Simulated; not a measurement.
# C3H6SSe, SMILES [SeH]C1CCS1: vertical energies of changing the electron count

Program: the DFT code, driven from Python.

Notebook, run cell by cell (the value of a cell's last expression is shown):

```python
import dft


def energy_of(molecule, charge=0, unpaired=0):
    calc = molecule.calculation().basis(gaussian="def2-TZVP").functional("pbe", dispersion="d3bj")
    if charge:
        calc = calc.charge(charge)
    if unpaired:
        calc = calc.spin("collinear", total=unpaired)
    return calc.run(threads=1, backend="cpu").report["free_energy_ev"]
```

```python
GEOMETRY = """
Se   -0.13450    2.31510    0.42880
C    -0.68420    0.58670   -0.23270
C     0.02280   -0.52740    0.47260
C     0.87690   -0.96460   -0.75960
S     0.07050    0.26520   -1.87550
H    -0.89730    2.11210    1.75040
H    -1.75370    0.43710   -0.24690
H    -0.60260   -1.29560    0.84820
H     0.74980   -0.14960    1.32080
H     0.52720   -2.00320   -1.04520
H     1.89040   -0.83270   -0.64020
"""
```

```python
molecule = dft.Crystal.molecule()
for line in GEOMETRY.strip().splitlines():
    symbol, *xyz = line.split()
    molecule = molecule.atom(symbol, [float(v) for v in xyz])

# delta-SCF style differences, no relaxation
parent = energy_of(molecule, 0, 0)
cation = energy_of(molecule, 1, 1)
print(f"E(N)   = {parent:.5f} eV")
print(f"E(N-1) = {cation:.5f} eV  (1 unpaired)")
print(f"vertical ionisation energy {cation - parent:.3f} eV")
```

    E(N)   = -79375.70784 eV
    E(N-1) = -79367.54590 eV  (1 unpaired)
    vertical ionisation energy 8.162 eV

At this unrelaxed geometry removing an electron costs 8.16 eV.

What to keep in mind:
- Total energies depend on the basis set; only differences at equal settings carry meaning.
- The geometry is a force-field or estimated start, not a minimum of this method, and the basis set is short of its limit. All parts are taken at fixed geometry, without zero-point energy. At an unrelaxed start these energies can be a whole eV from those at the minimum, and a small affinity can change sign.
- It ran for 34 s on 1 thread of Arm Neoverse V2, on a shared host, peak memory 0.45 GiB.

(Lines on the test bed's own set-up are left out of the output.)
